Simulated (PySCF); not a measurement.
# C₂H₈NPSi: NMR shifts at several levels of theory, part 2 of 2

PySCF 2.14.0. Atoms count from 0. The steps go on from the part before.

## 8. Nuclear shieldings: PBE0/cc-pVTZ

The job: settings as JSON, then the geometry in Å.

```
{"job": {"kind": "nmr", "xc": "PBE0", "basis": "cc-pVTZ", "pop": true}, "charge": 0, "multiplicity": 1}
C      1.911331    -1.183026     0.615627
C      0.782319    -0.526836     0.909904
Si    -0.236405     0.370419    -0.381139
N     -0.493537     2.067201    -0.146553
P     -2.317727    -0.519317    -0.309495
H      2.302292    -1.219907    -0.408624
H      2.498948    -1.714565     1.373203
H      0.440641    -0.525624     1.954685
H      0.481072     0.190996    -1.681776
H      0.287779     2.709638    -0.221361
H     -1.151965     2.376956     0.559853
H     -2.630457    -0.199801    -1.665382
H     -1.871358    -1.842169    -0.609770
```

Method: GIAO PBE0/cc-pVTZ NMR shielding, non-relativistic, gas phase.

Log:

```text
coarse grid: 11448 points
cycle   1  E = -766.2336655268  dE =  2.038e-01  |g| = 4.881e-01  |ddm| = 6.610e+00
cycle   2  E = -766.2048859420  dE =  2.878e-02  |g| = 6.118e-01  |ddm| = 1.717e+00
cycle   3  E = -766.2876091182  dE = -8.272e-02  |g| = 6.768e-02  |ddm| = 9.799e-01
cycle   4  E = -766.2885032369  dE = -8.941e-04  |g| = 3.115e-02  |ddm| = 1.441e-01
cycle   5  E = -766.2887347751  dE = -2.315e-04  |g| = 7.692e-03  |ddm| = 5.213e-02
cycle   6  E = -766.2887478425  dE = -1.307e-05  |g| = 3.463e-03  |ddm| = 1.494e-02
cycle   7  E = -766.2887506916  dE = -2.849e-06  |g| = 7.835e-04  |ddm| = 5.394e-03
final grid: 100240 points
cycle   8  E = -766.2941666915  dE = -4.289e-05  |g| = 8.121e-03  |ddm| = 7.525e-02
cycle   9  E = -766.2941588789  dE =  7.813e-06  |g| = 9.958e-03  |ddm| = 2.886e-02
cycle  10  E = -766.2941818543  dE = -2.298e-05  |g| = 8.691e-04  |ddm| = 1.575e-02
cycle  11  E = -766.2941820035  dE = -1.492e-07  |g| = 3.063e-04  |ddm| = 1.680e-03
cycle  12  E = -766.2941820269  dE = -2.333e-08  |g| = 8.862e-05  |ddm| = 4.990e-04
cycle  13  E = -766.2941820285  dE = -1.619e-09  |g| = 3.788e-05  |ddm| = 1.528e-04
cycle  14  E = -766.2941820289  dE = -3.643e-10  |g| = 5.621e-06  |ddm| = 5.586e-05
converged SCF energy = -766.2941820289

GIAO shielding tensors (ppm)
atom      isotropic    diamagn.    paramagn.     s11        s22        s33       span
  0 C       48.659     253.694    -205.035    -73.238     53.400    165.814    239.052
  1 C       39.309     253.812    -214.503    -82.825     32.282    168.470    251.295
  2 Si     364.489     888.164    -523.675    336.196    363.026    394.245     58.049
  3 N      245.829     301.243     -55.414    218.126    252.909    266.452     48.326
  4 P      599.762     969.270    -369.508    526.088    601.221    671.977    145.889
  5 H       25.120      31.429      -6.309     21.312     24.684     29.366      8.053
  6 H       25.069      29.578      -4.509     22.059     24.389     28.758      6.699
  7 H       24.778      31.474      -6.696     20.736     25.410     28.188      7.452
  8 H       25.899      31.307      -5.408     23.774     24.083     29.841      6.067
  9 H       30.915      29.901       1.014     23.801     26.586     42.358     18.557
 10 H       30.943      30.175       0.769     23.957     28.217     40.657     16.700
 11 H       29.530      29.223       0.308     24.958     26.696     36.937     11.979
 12 H       30.013      29.925       0.088     25.210     27.596     37.233     12.022
```

Wall time 36 s (1 thread of Arm Neoverse V2, shared host); peak memory 1.1 GiB.

Key values: δ C1 148.0, C0 138.6, Si2 -4.5, N3 20.9, H7 6.51, H6 6.22 ppm.

## 9. Shielding tensors: PBE0/aug-cc-pVDZ

Same as in step 8 but for these lines:

```diff
@@ -1,2 +1,2 @@
-{"job": {"kind": "nmr", "xc": "PBE0", "basis": "cc-pVTZ", "pop": true}, "charge": 0, "multiplicity": 1}
+{"job": {"kind": "nmr", "xc": "PBE0", "basis": "aug-cc-pVDZ", "pop": true}, "charge": 0, "multiplicity": 1}
 C      1.911331    -1.183026     0.615627
```

With the program's defaults for keys left out, this is: GIAO PBE0/aug-cc-pVDZ NMR shielding, non-relativistic, gas phase.

Log:

```text
coarse grid: 11448 points
cycle   1  E = -766.1670330232  dE =  2.453e-01  |g| = 4.558e-01  |ddm| = 8.209e+00
cycle   2  E = -766.1359391664  dE =  3.109e-02  |g| = 5.862e-01  |ddm| = 2.030e+00
cycle   3  E = -766.2171690713  dE = -8.123e-02  |g| = 6.574e-02  |ddm| = 1.001e+00
cycle   4  E = -766.2182046139  dE = -1.036e-03  |g| = 2.319e-02  |ddm| = 1.680e-01
cycle   5  E = -766.2183423358  dE = -1.377e-04  |g| = 7.064e-03  |ddm| = 6.573e-02
cycle   6  E = -766.2183548041  dE = -1.247e-05  |g| = 2.639e-03  |ddm| = 1.642e-02
cycle   7  E = -766.2183566311  dE = -1.827e-06  |g| = 5.636e-04  |ddm| = 5.501e-03
final grid: 100240 points
cycle   8  E = -766.2331225119  dE = -1.556e-05  |g| = 7.340e-03  |ddm| = 1.136e-01
cycle   9  E = -766.2331144019  dE =  8.110e-06  |g| = 9.420e-03  |ddm| = 3.655e-02
cycle  10  E = -766.2331369129  dE = -2.251e-05  |g| = 7.710e-04  |ddm| = 1.863e-02
cycle  11  E = -766.2331370624  dE = -1.496e-07  |g| = 1.741e-04  |ddm| = 1.822e-03
cycle  12  E = -766.2331370697  dE = -7.306e-09  |g| = 6.870e-05  |ddm| = 4.106e-04
cycle  13  E = -766.2331370708  dE = -1.058e-09  |g| = 2.807e-05  |ddm| = 1.551e-04
cycle  14  E = -766.2331370710  dE = -2.128e-10  |g| = 3.871e-06  |ddm| = 5.545e-05
converged SCF energy = -766.2331370710

GIAO shielding tensors (ppm)
atom      isotropic    diamagn.    paramagn.     s11        s22        s33       span
  0 C       63.378     215.158    -151.780    -51.011     65.454    175.690    226.701
  1 C       52.808     203.445    -150.638    -62.381     44.600    176.204    238.586
  2 Si     419.550     887.466    -467.916    395.334    420.708    442.609     47.274
  3 N      251.793     286.074     -34.281    229.944    255.580    269.855     39.911
  4 P      634.249     966.416    -332.167    562.778    641.641    698.327    135.549
  5 H       25.157      32.480      -7.324     21.343     24.772     29.355      8.011
  6 H       25.050      35.161     -10.112     22.014     24.495     28.640      6.626
  7 H       24.746      34.174      -9.428     20.797     25.419     28.022      7.225
  8 H       25.893      26.576      -0.682     23.577     24.039     30.064      6.487
  9 H       31.071      34.156      -3.084     24.031     26.900     42.283     18.252
 10 H       31.108      31.682      -0.574     24.296     28.459     40.568     16.272
 11 H       29.576      25.953       3.623     24.899     26.766     37.063     12.164
 12 H       30.058      27.641       2.417     25.103     27.668     37.404     12.301
```

Run time: 24 s. Hardware: 1 thread of Arm Neoverse V2, shared host; peak memory 0.88 GiB.

Key values: δ C1 142.3, C0 131.7, Si2 -2.8, N3 18.1, H7 6.65, H6 6.35 ppm.

## 10. Nuclear shieldings: PBE0/IGLO-III

Same as in step 9 but for these lines:

```diff
@@ -1,2 +1,2 @@
-{"job": {"kind": "nmr", "xc": "PBE0", "basis": "aug-cc-pVDZ", "pop": true}, "charge": 0, "multiplicity": 1}
+{"job": {"kind": "nmr", "xc": "PBE0", "basis": "IGLO-III", "pop": true}, "charge": 0, "multiplicity": 1}
 C      1.911331    -1.183026     0.615627
```

Level: GIAO PBE0/IGLO-III NMR shielding, non-relativistic, gas phase.

Log:

```text
coarse grid: 11448 points
cycle   1  E = -766.2366984053  dE =  1.602e-01  |g| = 5.106e-01  |ddm| = 2.522e+00
cycle   2  E = -766.2053589036  dE =  3.134e-02  |g| = 6.227e-01  |ddm| = 7.396e-01
cycle   3  E = -766.2899314935  dE = -8.457e-02  |g| = 8.158e-02  |ddm| = 4.298e-01
cycle   4  E = -766.2910951045  dE = -1.164e-03  |g| = 3.704e-02  |ddm| = 7.007e-02
cycle   5  E = -766.2914230057  dE = -3.279e-04  |g| = 7.862e-03  |ddm| = 2.301e-02
cycle   6  E = -766.2914346300  dE = -1.162e-05  |g| = 4.401e-03  |ddm| = 7.744e-03
cycle   7  E = -766.2914391474  dE = -4.517e-06  |g| = 8.281e-04  |ddm| = 2.895e-03
final grid: 100240 points
cycle   8  E = -766.2957952717  dE = -6.654e-05  |g| = 8.322e-03  |ddm| = 4.050e-02
cycle   9  E = -766.2957873400  dE =  7.932e-06  |g| = 9.929e-03  |ddm| = 1.266e-02
cycle  10  E = -766.2958094426  dE = -2.210e-05  |g| = 1.054e-03  |ddm| = 6.828e-03
cycle  11  E = -766.2958096259  dE = -1.834e-07  |g| = 4.532e-04  |ddm| = 8.038e-04
cycle  12  E = -766.2958096766  dE = -5.064e-08  |g| = 1.186e-04  |ddm| = 3.128e-04
cycle  13  E = -766.2958096793  dE = -2.734e-09  |g| = 4.866e-05  |ddm| = 7.933e-05
cycle  14  E = -766.2958096799  dE = -5.896e-10  |g| = 5.670e-06  |ddm| = 3.186e-05
converged SCF energy = -766.2958096799

GIAO shielding tensors (ppm)
atom      isotropic    diamagn.    paramagn.     s11        s22        s33       span
  0 C       41.509     253.991    -212.482    -83.517     45.954    162.089    245.606
  1 C       30.052     251.112    -221.061    -96.570     22.715    164.010    260.581
  2 Si     354.207     890.163    -535.956    327.010    354.245    381.367     54.357
  3 N      238.638     312.274     -73.636    214.457    244.192    257.266     42.808
  4 P      586.536     970.628    -384.092    505.993    593.850    659.764    153.771
  5 H       25.215      31.904      -6.688     21.529     24.792     29.324      7.795
  6 H       25.143      29.171      -4.028     22.209     24.480     28.740      6.531
  7 H       24.845      30.557      -5.712     20.761     25.535     28.240      7.479
  8 H       25.904      31.618      -5.714     23.796     24.183     29.732      5.936
  9 H       31.025      30.935       0.090     24.143     26.966     41.967     17.825
 10 H       31.070      30.917       0.153     24.357     28.527     40.327     15.970
 11 H       29.491      30.012      -0.521     24.915     26.656     36.902     11.987
 12 H       29.993      30.548      -0.555     25.196     27.548     37.234     12.038
```

Run time: 33 s. Hardware: 1 thread of Arm Neoverse V2, shared host; peak memory 1.1 GiB.

In short: δ C1 153.7, C0 142.3, Si2 -8.9, N3 21.9, H7 6.53, H6 6.23 ppm.

## 11. NMR shieldings: PBE0/pcSseg-0

Same as in step 10 but for these lines:

```diff
@@ -1,2 +1,2 @@
-{"job": {"kind": "nmr", "xc": "PBE0", "basis": "IGLO-III", "pop": true}, "charge": 0, "multiplicity": 1}
+{"job": {"kind": "nmr", "xc": "PBE0", "basis": "pcSseg-0", "pop": true}, "charge": 0, "multiplicity": 1}
 C      1.911331    -1.183026     0.615627
```

With the program's defaults for keys left out, this is: GIAO PBE0/pcSseg-0 NMR shielding, non-relativistic, gas phase.

Log:

```text
coarse grid: 11448 points
cycle   1  E = -765.0491598827  dE =  1.666e-01  |g| = 4.045e-01  |ddm| = 3.603e+00
cycle   2  E = -765.0358160681  dE =  1.334e-02  |g| = 4.862e-01  |ddm| = 1.165e+00
cycle   3  E = -765.0892284521  dE = -5.341e-02  |g| = 5.680e-02  |ddm| = 6.729e-01
cycle   4  E = -765.0899493226  dE = -7.209e-04  |g| = 2.101e-02  |ddm| = 1.026e-01
cycle   5  E = -765.0900622258  dE = -1.129e-04  |g| = 5.677e-03  |ddm| = 2.702e-02
cycle   6  E = -765.0900696032  dE = -7.377e-06  |g| = 2.070e-03  |ddm| = 7.918e-03
final grid: 100240 points
cycle   7  E = -765.1505771891  dE = -8.698e-06  |g| = 6.128e-03  |ddm| = 2.164e-02
cycle   8  E = -765.1505674744  dE =  9.715e-06  |g| = 8.790e-03  |ddm| = 1.746e-02
cycle   9  E = -765.1505864106  dE = -1.894e-05  |g| = 1.094e-03  |ddm| = 1.034e-02
cycle  10  E = -765.1505867402  dE = -3.296e-07  |g| = 1.161e-04  |ddm| = 1.482e-03
cycle  11  E = -765.1505867424  dE = -2.197e-09  |g| = 7.494e-05  |ddm| = 2.369e-04
cycle  12  E = -765.1505867438  dE = -1.361e-09  |g| = 5.192e-06  |ddm| = 1.025e-04
cycle  13  E = -765.1505867438  dE = -1.137e-11  |g| = 8.465e-07  |ddm| = 1.444e-05
converged SCF energy = -765.1505867438

GIAO shielding tensors (ppm)
atom      isotropic    diamagn.    paramagn.     s11        s22        s33       span
  0 C       44.434     256.902    -212.468    -83.885     47.053    170.134    254.018
  1 C       45.037     270.028    -224.991    -77.300     33.714    178.697    255.996
  2 Si     366.333     878.562    -512.228    325.874    378.969    394.158     68.284
  3 N      260.535     324.408     -63.873    223.567    261.139    296.899     73.333
  4 P      642.124     965.793    -323.669    553.652    641.542    731.177    177.525
  5 H       26.558      31.102      -4.544     22.652     26.542     30.481      7.829
  6 H       26.415      28.772      -2.357     23.296     26.262     29.687      6.391
  7 H       26.604      32.668      -6.064     23.648     26.685     29.478      5.830
  8 H       27.098      29.776      -2.678     23.691     25.158     32.445      8.754
  9 H       33.201      31.035       2.166     24.949     28.633     46.020     21.071
 10 H       33.107      31.197       1.910     25.413     29.981     43.928     18.514
 11 H       31.040      29.951       1.089     25.600     27.886     39.634     14.033
 12 H       31.538      29.835       1.704     25.968     29.078     39.569     13.600
```

Run time: 5.3 s. Hardware: 1 thread of Arm Neoverse V2, shared host; peak memory 0.45 GiB.

In short: δ C0 149.1, C1 148.5, Si2 -17.8, N3 5.5, H6 6.42, H5 6.27 ppm.

## 12. NMR shieldings: PBE0/pcSseg-2

Same as in step 11 but for these lines:

```diff
@@ -1,2 +1,2 @@
-{"job": {"kind": "nmr", "xc": "PBE0", "basis": "pcSseg-0", "pop": true}, "charge": 0, "multiplicity": 1}
+{"job": {"kind": "nmr", "xc": "PBE0", "basis": "pcSseg-2", "pop": true}, "charge": 0, "multiplicity": 1}
 C      1.911331    -1.183026     0.615627
```

Level: GIAO PBE0/pcSseg-2 NMR shielding, non-relativistic, gas phase.

Log:

```text
coarse grid: 11448 points
cycle   1  E = -766.2422132046  dE =  1.879e-01  |g| = 4.952e-01  |ddm| = 2.553e+00
cycle   2  E = -766.2106666167  dE =  3.155e-02  |g| = 6.188e-01  |ddm| = 7.966e-01
cycle   3  E = -766.2964300475  dE = -8.576e-02  |g| = 7.294e-02  |ddm| = 4.788e-01
cycle   4  E = -766.2974693109  dE = -1.039e-03  |g| = 3.113e-02  |ddm| = 7.880e-02
cycle   5  E = -766.2977002575  dE = -2.309e-04  |g| = 7.505e-03  |ddm| = 2.480e-02
cycle   6  E = -766.2977113480  dE = -1.109e-05  |g| = 4.107e-03  |ddm| = 8.024e-03
cycle   7  E = -766.2977153382  dE = -3.990e-06  |g| = 7.794e-04  |ddm| = 3.099e-03
final grid: 100240 points
cycle   8  E = -766.3072356768  dE = -6.150e-05  |g| = 7.470e-03  |ddm| = 2.972e-02
cycle   9  E = -766.3072282278  dE =  7.449e-06  |g| = 9.414e-03  |ddm| = 1.284e-02
cycle  10  E = -766.3072491512  dE = -2.092e-05  |g| = 8.006e-04  |ddm| = 7.173e-03
cycle  11  E = -766.3072492671  dE = -1.159e-07  |g| = 3.784e-04  |ddm| = 8.004e-04
cycle  12  E = -766.3072493019  dE = -3.488e-08  |g| = 8.929e-05  |ddm| = 2.834e-04
cycle  13  E = -766.3072493035  dE = -1.521e-09  |g| = 3.913e-05  |ddm| = 8.273e-05
cycle  14  E = -766.3072493038  dE = -3.804e-10  |g| = 5.207e-06  |ddm| = 2.944e-05
converged SCF energy = -766.3072493038

GIAO shielding tensors (ppm)
atom      isotropic    diamagn.    paramagn.     s11        s22        s33       span
  0 C       39.931     251.301    -211.370    -86.571     44.035    162.330    248.901
  1 C       29.772     259.404    -229.631    -97.409     22.125    164.602    262.012
  2 Si     349.065     878.780    -529.716    320.305    349.785    377.104     56.799
  3 N      239.297     319.393     -80.096    215.128    244.648    258.115     42.987
  4 P      578.973     967.372    -388.399    502.740    584.420    649.758    147.017
  5 H       25.065      31.807      -6.742     21.230     24.659     29.308      8.078
  6 H       24.992      29.015      -4.022     21.997     24.307     28.673      6.676
  7 H       24.699      32.128      -7.430     20.696     25.296     28.103      7.407
  8 H       25.894      31.164      -5.269     23.859     24.111     29.713      5.854
  9 H       30.728      31.280      -0.551     23.750     26.388     42.048     18.298
 10 H       30.732      31.506      -0.774     23.936     27.859     40.403     16.467
 11 H       29.275      29.478      -0.203     24.740     26.439     36.645     11.905
 12 H       29.790      30.321      -0.531     25.031     27.317     37.021     11.990
```

Wall time 46 s (1 thread of Arm Neoverse V2, shared host); peak memory 1.2 GiB.

This run: δ C1 154.4, C0 144.2, Si2 -7.8, N3 22.4, H7 6.55, H6 6.25 ppm.

## 13. Side by side: NMR shifts

Shifts (ppm) of some atoms, chosen among heavy atoms and hydrogens apart, means over like atoms, with basis size and wall time:

| run | C1 | C0 | H8 | H9 | Si2 | N3 | P4 | functions | time |
| --- | --- | --- | --- | --- | --- | --- | --- | --- | --- |
| PBE0/6-31G* | 133.9 | 129.3 | 5.53 | -0.04 | 10.6 | 11.3 | -234.3 | 94 | 7.9 s |
| PBE0/6-311+G(2d,p) | 148.3 | 137.8 | 5.57 | 0.23 | -6.5 | 21.7 | -283.3 | 199 | 21 s |
| PBE0/def2-SVP | 139.0 | 133.0 | 5.26 | 0.15 | -10.5 | 17.0 | -248.1 | 118 | 9.1 s |
| PBE0/def2-TZVP | 149.1 | 139.4 | 5.62 | 0.24 | -8.1 | 24.0 | -288.9 | 215 | 25 s |
| PBE0/cc-pVDZ | 140.1 | 133.1 | 5.18 | 0.08 | -7.4 | 16.7 | -243.1 | 118 | 10 s |
| PBE0/cc-pVTZ | 148.0 | 138.6 | 5.39 | 0.36 | -4.5 | 20.9 | -280.0 | 270 | 36 s |
| PBE0/aug-cc-pVDZ | 142.3 | 131.7 | 5.50 | 0.31 | -2.8 | 18.1 | -262.2 | 195 | 24 s |
| PBE0/IGLO-III | 153.7 | 142.3 | 5.47 | 0.33 | -8.9 | 21.9 | -279.8 | 273 | 33 s |
| PBE0/pcSseg-0 | 148.5 | 149.1 | 5.73 | -0.32 | -17.8 | 5.5 | -360.7 | 69 | 5.3 s |
| PBE0/pcSseg-2 | 154.4 | 144.2 | 5.35 | 0.51 | -7.8 | 22.4 | -282.4 | 306 | 46 s |

## 14. Summary of results

This closing draws on all 2 parts.

| quantity | value |
| --- | --- |
| point group | C1 |
| rotational constants (main isotopes) | 3.89, 1.98, 1.44 GHz |
| 13C shifts against TMS (PBE0/6-31G*) | 133.9, 129.3 ppm |
| 1H shifts against TMS (PBE0/6-31G*, means over atoms taken as alike) | 6.20, 5.98, 5.97, 5.53, 1.65, -0.04 ppm |
| 29Si shifts against TMS (PBE0/6-31G*) | 10.6 ppm |
| 15N shifts against NH3 (PBE0/6-31G*) | 11.3 ppm |
| 31P shifts against H3PO4 (PBE0/6-31G*) | -234.3 ppm |
| range of the shift of P4 | -360.7 to -234.3 ppm |

What this shows: Single values in the summary come from the first sound run of each kind (PBE0/6-31G*), which need not be the best level. The start of the PBE0/def2-SVP relaxation was shaken at random by about 0.01 Å, so part of the energy gained, and of the first lengths quoted, undoes that. Relaxing lowered the energy by 0.314 eV in 27 steps; the close pair that moved most is P4–H12, from 1.357 to 1.428 Å. Across the 10 runs the shift of P4 moves most, between -360.7 (PBE0/pcSseg-0) and -234.3 ppm (PBE0/6-31G*). Most of that comes from the computed reference, not from the atom's own shielding.
